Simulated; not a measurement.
# ClGeH2O radical: an energy map over bond length Ge2–H5 and angle Cl3–Ge2–H5

Aim: map the energy of ClGeH2O, SMILES [O][GeH2][Cl], spin multiplicity 2 over two coordinates, and find its wells, ridges and stiffness.

Program: an electronic-structure code. Level of theory: UKS PBE0-D4/def2-TZVP. These are calculated values, not measurements.

## Step 1: Starting geometry

SMILES `[O][GeH2][Cl]`, 5 atoms, charge 0, spin multiplicity 2.

Atoms are counted from 1 here; the program's logs count them from 0.

Bond lengths: O1–Ge2 1.783 Å, Ge2–Cl3 2.174 Å, Ge2–H4 1.552 Å, Ge2–H5 1.552 Å. Angles: O1–Ge2–Cl3 113.0°, O1–Ge2–H4 106.5°, O1–Ge2–H5 106.4°, Cl3–Ge2–H4 108.3°, Cl3–Ge2–H5 108.3°, H4–Ge2–H5 114.6°.

Geometry (Å):

```
O    -0.5328   -0.0283    1.6421
Ge    0.0498   -0.0324   -0.0432
Cl   -1.2416    1.0847   -1.3893
H     0.0636   -1.5153   -0.5010
H     1.4431    0.6514   -0.0258
```

This geometry comes from a loose relaxation at PBE in a small basis, which is not shown.

## Step 2: Relaxing the molecule

The input, input.yaml:

```yaml
crystal:
  periodic: [false, false, false]
  atoms:
    - { symbol: O, position_ang: [-0.532761, -0.028293, 1.642073] }
    - { symbol: Ge, position_ang: [0.049764, -0.032351, -0.043201] }
    - { symbol: Cl, position_ang: [-1.241592, 1.084678, -1.389287] }
    - { symbol: H, position_ang: [0.063607, -1.515267, -0.500951] }
    - { symbol: H, position_ang: [1.443052, 0.651424, -0.025834] }
magnetization:
  spin_polarized: true
  initial_magnetization: 1
basis:
  gaussian: { orbitals: def2-TZVP }
hamiltonian:
  xc: pbe0
  dispersion: d4
output:
  forces: true
relax:
  f_tol: 0.003
  max_steps: 120
```

The run is started by

```
$ dft run input.yaml --threads 1 --pin off --max-ram 2560MiB --backend cpu --events-out ev --progress --plain --runs-dir out
```

Output, shortened:

```text
Warning: RAYON_NUM_THREADS=1 ignored (pool sized by the plan → 1); use --threads N
[...]
Functional definition: PBE0
[...]
908 factors; their error is unknown
[...]
mean field -71107.60612393 eV, -2613.1563265879 hartree, gradient 1.8e-6 eV, S^2 0.754420; 2 other end points of the search recorded, 0 dependent functions left out
[...]
reference -71107.60614945 eV, -2613.1563275258 hartree; 30, 29 occupied and 98, 99 virtual orbitals, 908 factors
relax step   1: F+E_penalty+E_count = -71107.68398324 eV  Δ(F+E_penalty+E_count) = +0.000e0 eV  max|allowed force component| = 3.702e-1 eV/Å  Δτ_max = 0.0000 Å  (117 SCF iters, accepted)
[...]
relax step   4: F+E_penalty+E_count = -71107.70457043 eV  Δ(F+E_penalty+E_count) = -2.924e-4 eV  max|allowed force component| = 2.088e-2 eV/Å  Δτ_max = 0.0036 Å  (57 SCF iters, accepted)
[...]
relax step   5: F+E_penalty+E_count = -71107.70460071 eV  Δ(F+E_penalty+E_count) = -3.028e-5 eV  max|allowed force component| = 1.579e-3 eV/Å  Δτ_max = 0.0013 Å  (82 SCF iters, accepted)
908 factors; their error is unknown
[...]
mean field -71107.62618574 eV, -2613.1570638456 hartree, gradient 1.9e-6 eV, S^2 0.754208; 3 other end points of the search recorded, 0 dependent functions left out
[...]
reference -71107.62621114 eV, -2613.1570647794 hartree; 30, 29 occupied and 98, 99 virtual orbitals, 908 factors
Total energy: -71107.70462612 eV, -2613.1599464765 hartree
Atom 0 at    -0.543971    -0.017048     1.618464 Å, force    -0.000712     0.000351     0.000246 eV/Å
Atom 1 at     0.068531    -0.041430    -0.054025 Å, force    -0.001579     0.001147    -0.000443 eV/Å
Atom 2 at    -1.226801     1.067745    -1.354006 Å, force     0.000456    -0.000509     0.001070 eV/Å
Atom 3 at     0.053637    -1.505692    -0.500254 Å, force     0.001034    -0.000318    -0.000365 eV/Å
Atom 4 at     1.430674     0.656615    -0.027379 Å, force     0.000801    -0.000671    -0.000508 eV/Å
Dipole moment:     0.371835    -0.203357    -0.152997 e Å
```

Run time: 2 min. Hardware: 1 thread of Arm Neoverse V2, shared host; peak memory 0.52 GiB.

Relaxation path:

| step | energy from step 1 (eV) | largest force component (eV/Å) |
| --- | --- | --- |
| 1 | 0.0000 | 0.3702 |
| 2 | -0.0169 | 0.1044 |
| 3 | -0.0203 | 0.0451 |
| 4 | -0.0206 | 0.0209 |
| 5 | -0.0206 | 0.0016 |

Close pairs (by a distance rule), those that changed most:

| bond | before (Å) | after (Å) | change (Å) |
| --- | --- | --- | --- |
| Ge2–Cl3 | 2.174 | 2.144 | -0.030 |
| Ge2–H5 | 1.552 | 1.531 | -0.021 |
| Ge2–H4 | 1.552 | 1.531 | -0.021 |
| O1–Ge2 | 1.783 | 1.781 | -0.002 |

## Step 3: The grid

First coordinate, bond length Ge2–H5: 9 values from 1.255 to 2.296 Å. Second coordinate, angle Cl3–Ge2–H5: 9 values from 63.2 to 153.2 °.

Nothing else is relaxed (all other coordinates rigid). Energies count from the relaxed molecule at the same level.

Of the runs on the grid, 3 are shown in the steps below; the others differ only in the two coordinates.

## Step 4: The run at bond length Ge2–H5 = 1.255 Å, angle Cl3–Ge2–H5 = 141.9°

The input, input.yaml:

```yaml
crystal:
  periodic: [false, false, false]
  atoms:
    - { symbol: O, position_ang: [-0.543971, -0.017048, 1.618464] }
    - { symbol: Ge, position_ang: [0.068531, -0.04143, -0.054025] }
    - { symbol: Cl, position_ang: [-1.887393, 0.107788, -0.920167] }
    - { symbol: H, position_ang: [0.053637, -1.505692, -0.500254] }
    - { symbol: H, position_ang: [1.185246, 0.530843, -0.03218] }
magnetization:
  spin_polarized: true
  initial_magnetization: 1
basis:
  gaussian: { orbitals: def2-TZVP }
hamiltonian:
  xc: pbe0
  dispersion: d4
output:
  forces: true
```

The run is started by

```
$ dft run input.yaml --threads 1 --pin off --max-ram 2560MiB --backend cpu --events-out ev --progress --plain --runs-dir out
```

Output, shortened:

```text
Warning: RAYON_NUM_THREADS=1 ignored (pool sized by the plan → 1); use --threads N
[...]
[... 1 set-up line as earlier in the session ...]
[...]
908 factors; their error is unknown
[...]
mean field -71105.86818331 eV, -2613.0924584480 hartree, gradient 4.1e-6 eV, S^2 0.753871; 2 other end points of the search recorded, 0 dependent functions left out
[...]
reference -71105.86820787 eV, -2613.0924593506 hartree; 30, 29 occupied and 98, 99 virtual orbitals, 908 factors
Total energy: -71105.94888695 eV, -2613.0954242520 hartree
Atom 0 at    -0.543971    -0.017048     1.618464 Å, force     0.212698     0.243432     0.491289 eV/Å
Atom 1 at     0.068531    -0.041430    -0.054025 Å, force    -8.450125    -6.010369     0.438371 eV/Å
Atom 2 at    -1.887393     0.107788    -0.920167 Å, force    -0.279938     1.107232    -0.576744 eV/Å
Atom 3 at     0.053637    -1.505692    -0.500254 Å, force     0.845430    -0.200708     0.039331 eV/Å
Atom 4 at     1.185246     0.530843    -0.032180 Å, force     7.671935     4.860414    -0.392247 eV/Å
Dipole moment:     0.584731     0.126668    -0.262769 e Å
```

It took 23 s on 1 thread of Arm Neoverse V2, shared host; peak memory 0.51 GiB.

That is 169 kJ/mol from the zero.

## Step 5: The run at bond length Ge2–H5 = 1.516 Å, angle Cl3–Ge2–H5 = 108.2°

Edit input.yaml of step 4 so:

```diff
@@ -5,5 +5,5 @@
     - { symbol: Ge, position_ang: [0.068531, -0.04143, -0.054025] }
-    - { symbol: Cl, position_ang: [-1.887393, 0.107788, -0.920167] }
+    - { symbol: Cl, position_ang: [-1.227028, 1.067546, -1.353951] }
     - { symbol: H, position_ang: [0.053637, -1.505692, -0.500254] }
-    - { symbol: H, position_ang: [1.185246, 0.530843, -0.03218] }
+    - { symbol: H, position_ang: [1.417487, 0.649857, -0.027637] }
 magnetization:
```

The run is started by

```
$ dft run input.yaml --threads 1 --pin off --max-ram 2560MiB --backend cpu --events-out ev --progress --plain --runs-dir out
```

Output, shortened:

```text
Warning: RAYON_NUM_THREADS=1 ignored (pool sized by the plan → 1); use --threads N
[...]
[... 1 set-up line as earlier in the session ...]
[...]
908 factors; their error is unknown
[...]
mean field -71107.62420544 eV, -2613.1569910713 hartree, gradient 1.5e-6 eV, S^2 0.754187; 2 other end points of the search recorded, 0 dependent functions left out
[...]
reference -71107.62423083 eV, -2613.1569920041 hartree; 30, 29 occupied and 98, 99 virtual orbitals, 908 factors
Total energy: -71107.70266308 eV, -2613.1598743361 hartree
Atom 0 at    -0.543971    -0.017048     1.618464 Å, force    -0.006162    -0.001646     0.005638 eV/Å
Atom 1 at     0.068531    -0.041430    -0.054025 Å, force    -0.224932    -0.120974    -0.007799 eV/Å
Atom 2 at    -1.227028     1.067546    -1.353951 Å, force    -0.002975     0.000379    -0.000986 eV/Å
Atom 3 at     0.053637    -1.505692    -0.500254 Å, force    -0.003604    -0.000523     0.000460 eV/Å
Atom 4 at     1.417487     0.649857    -0.027637 Å, force     0.237674     0.122764     0.002687 eV/Å
Dipole moment:     0.374833    -0.202277    -0.152335 e Å
```

Wall time 29 s (1 thread of Arm Neoverse V2, shared host); peak memory 0.51 GiB.

Energy on the map's scale: 0.19 kJ/mol.

## Step 6: The run at bond length Ge2–H5 = 1.776 Å, angle Cl3–Ge2–H5 = 119.4°

Edit input.yaml of step 5 so:

```diff
@@ -5,5 +5,5 @@
     - { symbol: Ge, position_ang: [0.068531, -0.04143, -0.054025] }
-    - { symbol: Cl, position_ang: [-1.227028, 1.067546, -1.353951] }
+    - { symbol: Cl, position_ang: [-1.509743, 0.775682, -1.253811] }
     - { symbol: H, position_ang: [0.053637, -1.505692, -0.500254] }
-    - { symbol: H, position_ang: [1.417487, 0.649857, -0.027637] }
+    - { symbol: H, position_ang: [1.648838, 0.768415, -0.023111] }
 magnetization:
```

The run is started by

```
$ dft run input.yaml --threads 1 --pin off --max-ram 2560MiB --backend cpu --events-out ev --progress --plain --runs-dir out
```

Output, shortened:

```text
Warning: RAYON_NUM_THREADS=1 ignored (pool sized by the plan → 1); use --threads N
[...]
[... 1 set-up line as earlier in the session ...]
[...]
908 factors; their error is unknown
[...]
mean field -71107.15360462 eV, -2613.1396968098 hartree, gradient 2.4e-6 eV, S^2 0.754807; 2 other end points of the search recorded, 0 dependent functions left out
[...]
reference -71107.15363026 eV, -2613.1396977524 hartree; 30, 29 occupied and 98, 99 virtual orbitals, 908 factors
Total energy: -71107.23517547 eV, -2613.1426944833 hartree
Atom 0 at    -0.543971    -0.017048     1.618464 Å, force     0.247969     0.055480     0.082489 eV/Å
Atom 1 at     0.068531    -0.041430    -0.054025 Å, force     1.557843     0.680030     0.178015 eV/Å
Atom 2 at    -1.509743     0.775682    -1.253811 Å, force     0.237127     0.338275    -0.144012 eV/Å
Atom 3 at     0.053637    -1.505692    -0.500254 Å, force     0.308393    -0.068207     0.045607 eV/Å
Atom 4 at     1.648838     0.768415    -0.023111 Å, force    -2.351332    -1.005578    -0.162099 eV/Å
Dipole moment:     0.409768    -0.137391    -0.181540 e Å
```

Wall time 23 s (1 thread of Arm Neoverse V2, shared host); peak memory 0.51 GiB.

Energy on the map's scale: 45 kJ/mol.

## Step 7: The map

81 points were computed. Energies in kJ/mol, from the relaxed molecule at the same level:

```tsv
angle Cl3–Ge2–H5 (°) ↓, bond length Ge2–H5 (Å) →	1.255	1.385	1.516	1.646	1.776	1.906	2.036	2.166	2.296
153.2	222	146	124	132	157	190	227	265	302
141.9	169	94	72	81	107	142	180	219	257
130.7	131	55	34	44	70	106	145	184	222
119.4	106	30	9	19	45	81	120	159	197
108.2	99	22	0	9	36	70	109	148	184
96.9	110	33	10	18	43	77	114	152	185
85.7	141	63	39	46	70	101	136	169	197
74.4	197	118	92	98	118	146	174	200	219
63.2	278	198	170	171	185	204	222	236	245
```

The ⟨S²⟩ (ħ²) at each point:

```csv
"angle Cl3–Ge2–H5 (°) ↓, bond length Ge2–H5 (Å) →",1.255,1.385,1.516,1.646,1.776,1.906,2.036,2.166,2.296
153.2,0.754,0.754,0.755,0.755,0.755,0.755,0.755,0.756,0.770
141.9,0.754,0.754,0.754,0.754,0.754,0.754,0.755,0.758,0.789
130.7,0.754,0.754,0.754,0.754,0.754,0.755,0.758,0.769,0.815
119.4,0.754,0.754,0.754,0.754,0.755,0.756,0.760,0.772,0.819
108.2,0.754,0.754,0.754,0.754,0.755,0.757,0.761,0.776,0.826
96.9,0.754,0.754,0.754,0.755,0.756,0.758,0.765,0.787,0.844
85.7,0.754,0.755,0.755,0.756,0.758,0.763,0.776,0.812,0.868
74.4,0.755,0.756,0.757,0.759,0.765,0.777,0.804,0.842,0.871
63.2,0.759,0.761,0.765,0.771,0.783,0.801,0.818,0.821,0.810
```

## Step 8: Results

```
               quantity                                                                                                                                                           value
           lowest point                                                                                            bond length Ge2–H5 = 1.516 Å, angle Cl3–Ge2–H5 = 108.2°, 0.19 kJ/mol
 highest computed point                                                                            bond length Ge2–H5 = 2.296 Å, angle Cl3–Ge2–H5 = 153.2°, 302 kJ/mol above the lowest
              ⟨S²⟩ (ħ²)  0.754 at bond length Ge2–H5 = 1.255 Å, angle Cl3–Ge2–H5 = 130.7° to 0.871 at bond length Ge2–H5 = 2.296 Å, angle Cl3–Ge2–H5 = 74.4°; 0.754 at the lowest point
time for the whole task                                                                                                                                 34 min on 1 thread, shared host
```

**Reading.** The lowest computed point is at bond length Ge2–H5 = 1.516 Å, angle Cl3–Ge2–H5 = 108.2°, 0.19 kJ/mol from the relaxed molecule at the same level. The grid is coarse, so the lowest point of the scanned range may lie between grid points; coordinates that were held can hide deeper minima. No other kind of well shows on this grid. The highest computed point, bond length Ge2–H5 = 2.296 Å, angle Cl3–Ge2–H5 = 153.2°, lies 302 kJ/mol above the lowest. Round the minimum the two coordinates are nearly uncoupled.
